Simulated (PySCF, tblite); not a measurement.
# C7H12: a rotation path, then NMR shifts on frames, part 2 of 2

tblite 0.8.0 and PySCF 2.14.0. Atoms count from 0. Earlier steps stand in the parts before.

## (5) NMR shieldings: image 4, PBE0/pcSseg-1

What the job is given:

```
{"job": {"kind": "nmr", "xc": "PBE0", "basis": "pcSseg-1", "pop": false}, "charge": 0, "multiplicity": 1}
C     -2.612700     0.369100     0.062500
C     -2.088500    -0.951700    -0.416500
C     -1.298100     0.299800    -0.653100
C     -0.015600     0.553300     0.102600
C      1.181300    -0.093400    -0.576900
C      2.274000    -0.692200     0.255700
C      2.525400     0.567800    -0.513900
H     -2.601200     0.562800     1.124200
H     -3.455500     0.808500    -0.448800
H     -2.578100    -1.419500    -1.256800
H     -1.726900    -1.654500     0.318700
H     -1.279200     0.677200    -1.668900
H      0.137900     1.635000     0.176900
H     -0.114400     0.169600     1.121400
H      0.938200    -0.611400    -1.496400
H      2.746400    -1.602400    -0.081100
H      2.180100    -0.622900     1.329200
H      2.602600     1.495000     0.034500
H      3.174500     0.519300    -1.375200
```

Level: GIAO PBE0/pcSseg-1 NMR shielding, non-relativistic, gas phase.

The log of the run:

```text
coarse grid: 15048 points
cycle   1  E = -273.4413849957  dE =  9.913e-01  |g| = 4.070e-01  |ddm| = 3.741e+00
cycle   2  E = -273.4354784348  dE =  5.907e-03  |g| = 4.544e-01  |ddm| = 7.852e-01
cycle   3  E = -273.4896508759  dE = -5.417e-02  |g| = 2.758e-02  |ddm| = 4.292e-01
cycle   4  E = -273.4897650633  dE = -1.142e-04  |g| = 1.439e-02  |ddm| = 3.623e-02
cycle   5  E = -273.4898071498  dE = -4.209e-05  |g| = 5.080e-03  |ddm| = 1.565e-02
cycle   6  E = -273.4898130084  dE = -5.859e-06  |g| = 8.422e-04  |ddm| = 4.826e-03
final grid: 142920 points
cycle   7  E = -273.5344092807  dE = -5.391e-05  |g| = 9.441e-03  |ddm| = 3.659e-02
cycle   8  E = -273.5344025696  dE =  6.711e-06  |g| = 1.088e-02  |ddm| = 1.774e-02
cycle   9  E = -273.5344328341  dE = -3.026e-05  |g| = 3.558e-04  |ddm| = 9.414e-03
cycle  10  E = -273.5344328550  dE = -2.087e-08  |g| = 1.982e-04  |ddm| = 5.299e-04
cycle  11  E = -273.5344328637  dE = -8.708e-09  |g| = 4.241e-05  |ddm| = 1.821e-04
cycle  12  E = -273.5344328641  dE = -3.738e-10  |g| = 1.202e-05  |ddm| = 4.670e-05
converged SCF energy = -273.5344328641

GIAO shielding tensors (ppm)
atom      isotropic    diamagn.    paramagn.     s11        s22        s33       span
  0 C      180.648     255.078     -74.430    151.564    175.873    214.507     62.942
  1 C      179.982     251.873     -71.891    148.350    176.512    215.083     66.733
  2 C      171.502     247.077     -75.575    138.777    162.128    213.601     74.824
  3 C      142.853     244.609    -101.756    120.775    137.818    169.965     49.189
  4 C      175.454     245.389     -69.935    148.492    156.297    221.574     73.082
  5 C      175.839     252.035     -76.196    142.717    173.605    211.195     68.478
  6 C      176.772     254.940     -78.169    144.192    174.134    211.989     67.797
  7 H       31.763      31.852      -0.089     25.673     29.406     40.209     14.536
  8 H       31.266      30.298       0.968     25.313     26.781     41.705     16.392
  9 H       31.222      30.552       0.670     25.654     26.600     41.413     15.759
 10 H       31.521      31.983      -0.462     26.191     28.741     39.632     13.441
 11 H       30.874      31.874      -1.001     23.839     29.375     39.407     15.569
 12 H       29.524      31.678      -2.154     22.959     31.656     33.957     10.999
 13 H       31.324      33.004      -1.680     25.425     33.967     34.582      9.156
 14 H       31.110      32.552      -1.443     23.592     31.023     38.713     15.121
 15 H       31.091      30.611       0.480     25.542     26.627     41.104     15.563
 16 H       31.782      31.623       0.160     26.535     29.155     39.657     13.123
 17 H       31.671      31.818      -0.147     26.080     29.112     39.820     13.741
 18 H       31.110      30.718       0.392     25.275     26.800     41.256     15.981
```

Run time: 15 s. Hardware: 1 thread of Intel Xeon 6975P-C, shared host; peak memory 0.84 GiB.

Key values: δ C3 44.1, C2 15.4, C4 11.5, C5 11.1, H12 2.19, H11 0.84 ppm.

## (6) Shielding tensors: image 6, PBE0/pcSseg-1

What the job is given:

```
{"job": {"kind": "nmr", "xc": "PBE0", "basis": "pcSseg-1", "pop": false}, "charge": 0, "multiplicity": 1}
C     -2.583400     0.323400     0.085600
C     -1.958800    -1.007100    -0.211100
C     -1.303700     0.252600    -0.690500
C     -0.015500     0.742200    -0.070500
C      1.199500     0.096300    -0.707100
C      2.055600    -0.836200     0.093000
C      2.573700     0.518700    -0.283200
H     -2.540200     0.688400     1.100400
H     -3.487700     0.599300    -0.435200
H     -2.440800    -1.645500    -0.935500
H     -1.496600    -1.547500     0.600600
H     -1.371700     0.459900    -1.752300
H      0.038500     1.829700    -0.193000
H     -0.019300     0.533200     1.001600
H      1.070000    -0.140900    -1.756200
H      2.479000    -1.703500    -0.390000
H      1.786300    -1.003100     1.125200
H      2.654800     1.271500     0.486800
H      3.350500     0.577900    -1.030500
```

Method: GIAO PBE0/pcSseg-1 NMR shielding, non-relativistic, gas phase.

The log of the run:

```text
coarse grid: 15048 points
cycle   1  E = -273.4450814203  dE =  9.939e-01  |g| = 4.083e-01  |ddm| = 3.753e+00
cycle   2  E = -273.4388371365  dE =  6.244e-03  |g| = 4.573e-01  |ddm| = 7.864e-01
cycle   3  E = -273.4936006284  dE = -5.476e-02  |g| = 2.930e-02  |ddm| = 4.320e-01
cycle   4  E = -273.4937311735  dE = -1.305e-04  |g| = 1.522e-02  |ddm| = 3.927e-02
cycle   5  E = -273.4937788232  dE = -4.765e-05  |g| = 5.165e-03  |ddm| = 1.648e-02
cycle   6  E = -273.4937848592  dE = -6.036e-06  |g| = 8.759e-04  |ddm| = 5.004e-03
final grid: 142920 points
cycle   7  E = -273.5367153286  dE = -5.248e-05  |g| = 9.218e-03  |ddm| = 3.795e-02
cycle   8  E = -273.5367083066  dE =  7.022e-06  |g| = 1.074e-02  |ddm| = 1.768e-02
cycle   9  E = -273.5367377651  dE = -2.946e-05  |g| = 3.944e-04  |ddm| = 9.405e-03
cycle  10  E = -273.5367377907  dE = -2.560e-08  |g| = 2.186e-04  |ddm| = 5.604e-04
cycle  11  E = -273.5367378016  dE = -1.081e-08  |g| = 4.189e-05  |ddm| = 2.028e-04
cycle  12  E = -273.5367378019  dE = -3.668e-10  |g| = 1.193e-05  |ddm| = 4.796e-05
converged SCF energy = -273.5367378019

GIAO shielding tensors (ppm)
atom      isotropic    diamagn.    paramagn.     s11        s22        s33       span
  0 C      181.187     255.403     -74.216    151.852    175.695    216.014     64.161
  1 C      180.393     251.169     -70.777    149.356    176.744    215.077     65.721
  2 C      171.618     247.961     -76.343    140.474    159.202    215.179     74.705
  3 C      142.624     244.466    -101.843    119.530    142.686    165.655     46.126
  4 C      173.798     246.793     -72.995    145.564    157.256    218.574     73.010
  5 C      175.594     251.116     -75.521    141.223    173.786    211.774     70.550
  6 C      181.944     255.541     -73.596    152.732    176.843    216.259     63.527
  7 H       31.803      31.962      -0.159     25.677     29.465     40.268     14.590
  8 H       31.282      30.343       0.940     25.306     26.770     41.771     16.465
  9 H       31.233      30.603       0.630     25.670     26.583     41.446     15.777
 10 H       31.511      32.107      -0.595     26.103     28.935     39.496     13.393
 11 H       30.943      31.960      -1.017     24.009     29.207     39.613     15.604
 12 H       29.076      31.052      -1.977     22.443     30.689     34.095     11.652
 13 H       32.055      32.919      -0.864     26.820     34.090     35.256      8.435
 14 H       31.099      32.390      -1.291     24.039     30.195     39.062     15.023
 15 H       31.069      30.619       0.450     25.709     26.409     41.088     15.379
 16 H       31.791      31.807      -0.017     26.859     29.066     39.448     12.589
 17 H       31.762      31.753       0.009     25.793     29.273     40.220     14.428
 18 H       31.287      30.604       0.683     25.300     26.908     41.653     16.353
```

Wall time 15 s (1 thread of Intel Xeon 6975P-C, shared host); peak memory 0.84 GiB.

Key values: δ C3 44.3, C2 15.3, C4 13.1, C5 11.3, H12 2.64, H11 0.77 ppm.

## (7) Shielding tensors: image 8, PBE0/pcSseg-1

What the job is given:

```
{"job": {"kind": "nmr", "xc": "PBE0", "basis": "pcSseg-1", "pop": false}, "charge": 0, "multiplicity": 1}
C     -2.537900     0.281700     0.093900
C     -1.777000    -1.006900     0.007800
C     -1.271800     0.210300    -0.704600
C     -0.023000     0.910100    -0.215700
C      1.224400     0.277700    -0.791800
C      1.832500    -0.921500    -0.130900
C      2.534200     0.401800    -0.074500
H     -2.518700     0.820400     1.029500
H     -3.478100     0.361900    -0.430400
H     -2.191900    -1.814200    -0.575800
H     -1.246300    -1.339000     0.886600
H     -1.376100     0.220300    -1.783600
H     -0.061000     1.965300    -0.507100
H      0.016600     0.865300     0.874400
H      1.258000     0.303500    -1.874900
H      2.248800    -1.699800    -0.752000
H      1.376600    -1.290600     0.774700
H      2.547000     0.928300     0.868000
H      3.433900     0.534800    -0.655800
```

Level: GIAO PBE0/pcSseg-1 NMR shielding, non-relativistic, gas phase.

The log of the run:

```text
coarse grid: 15048 points
cycle   1  E = -273.4459651181  dE =  9.964e-01  |g| = 4.098e-01  |ddm| = 3.755e+00
cycle   2  E = -273.4392574649  dE =  6.708e-03  |g| = 4.610e-01  |ddm| = 7.891e-01
cycle   3  E = -273.4947543614  dE = -5.550e-02  |g| = 3.125e-02  |ddm| = 4.370e-01
cycle   4  E = -273.4949049598  dE = -1.506e-04  |g| = 1.602e-02  |ddm| = 4.222e-02
cycle   5  E = -273.4949579955  dE = -5.304e-05  |g| = 5.321e-03  |ddm| = 1.723e-02
cycle   6  E = -273.4949643954  dE = -6.400e-06  |g| = 9.238e-04  |ddm| = 5.306e-03
final grid: 142920 points
cycle   7  E = -273.5384982575  dE = -5.100e-05  |g| = 9.366e-03  |ddm| = 3.540e-02
cycle   8  E = -273.5384908430  dE =  7.415e-06  |g| = 1.094e-02  |ddm| = 1.786e-02
cycle   9  E = -273.5385213914  dE = -3.055e-05  |g| = 4.391e-04  |ddm| = 9.677e-03
cycle  10  E = -273.5385214249  dE = -3.352e-08  |g| = 2.233e-04  |ddm| = 5.769e-04
cycle  11  E = -273.5385214361  dE = -1.120e-08  |g| = 4.512e-05  |ddm| = 2.153e-04
cycle  12  E = -273.5385214365  dE = -4.425e-10  |g| = 1.226e-05  |ddm| = 5.840e-05
converged SCF energy = -273.5385214365

GIAO shielding tensors (ppm)
atom      isotropic    diamagn.    paramagn.     s11        s22        s33       span
  0 C      181.920     255.459     -73.539    152.596    176.095    217.069     64.473
  1 C      180.250     250.651     -70.400    148.073    176.768    215.909     67.837
  2 C      171.922     248.947     -77.025    140.608    159.700    215.458     74.849
  3 C      142.959     244.464    -101.505    119.068    147.973    161.836     42.768
  4 C      171.907     248.944     -77.037    140.507    159.726    215.488     74.981
  5 C      180.433     250.626     -70.193    148.371    176.894    216.033     67.663
  6 C      181.798     255.515     -73.718    152.453    175.992    216.947     64.494
  7 H       31.808      31.895      -0.086     25.610     29.476     40.339     14.729
  8 H       31.298      30.402       0.896     25.245     26.791     41.858     16.613
  9 H       31.219      30.744       0.475     25.751     26.571     41.334     15.583
 10 H       31.685      32.137      -0.452     26.363     29.341     39.350     12.987
 11 H       30.941      32.172      -1.231     24.241     29.017     39.566     15.324
 12 H       28.930      30.456      -1.525     22.890     29.540     34.361     11.471
 13 H       32.435      32.769      -0.334     26.845     34.293     36.166      9.321
 14 H       30.942      32.148      -1.206     24.235     28.996     39.593     15.358
 15 H       31.226      30.724       0.502     25.741     26.580     41.356     15.615
 16 H       31.666      32.134      -0.468     26.304     29.340     39.353     13.048
 17 H       31.815      31.909      -0.094     25.611     29.497     40.338     14.726
 18 H       31.295      30.392       0.903     25.247     26.781     41.856     16.608
```

Run time: 15 s. Hardware: 1 thread of Intel Xeon 6975P-C, shared host; peak memory 0.84 GiB.

In short: δ C3 44.0, C4 15.0, C2 15.0, C1 6.7, H12 2.79, H11 0.78 ppm.

## (8) Run by run: NMR shifts

Shifts (ppm) of some atoms, chosen among heavy atoms and hydrogens apart, with basis size and wall time:

| frame | C2 | C4 | C6 | C5 | C0 | H13 | H12 | functions | time |
| --- | --- | --- | --- | --- | --- | --- | --- | --- | --- |
| image 0 | 14.0 | 14.0 | 6.5 | 6.0 | 5.9 | 1.01 | 1.00 | 179 | 20 s |
| image 2 | 14.7 | 12.5 | 11.4 | 6.1 | 6.4 | 0.86 | 1.46 | 179 | 15 s |
| image 4 | 15.4 | 11.5 | 10.2 | 11.1 | 6.3 | 0.39 | 2.19 | 179 | 15 s |
| image 6 | 15.3 | 13.1 | 5.0 | 11.3 | 5.7 | -0.34 | 2.64 | 179 | 15 s |
| image 8 | 15.0 | 15.0 | 5.1 | 6.5 | 5.0 | -0.72 | 2.79 | 179 | 15 s |

## (9) Results

The summary covers parts 1 to 2.

| quantity | value |
| --- | --- |
| barrier | 0.084 eV (1.9 kcal/mol) at image 4 |
| end to end (GFN2-xTB) | 0.010 eV |
| 13C shifts against TMS (PBE0/pcSseg-1, image 0) | 44.7, 14.0, 14.0, 6.6, 6.5, 6.0, 5.9 ppm |
| 1H shifts against TMS (PBE0/pcSseg-1, image 0) | 1.01, 1.00, 0.84, 0.83, 0.50, 0.50, 0.47, 0.46, 0.07, 0.06, 0.04, 0.03 ppm |
| surface potential, least and greatest | -0.54 V and 0.58 V |
| range of the shift of C6 | 5.0 to 11.4 ppm |

Along the band the dihedral turns by 120°, and the top (dihedral 146°) lies 1.9 kcal/mol above the start (GFN2-xTB, rough), so at room temperature this motion is fast. Ends this close can change order at a higher level. The top was not checked by a frequency run. Shifts at one fixed geometry are not the observed spectrum, which averages over the motion. In ppm, C6 moves most: its shift spreads over 6.4 ppm, from 5.0 (image 6) to 11.4 (image 2).
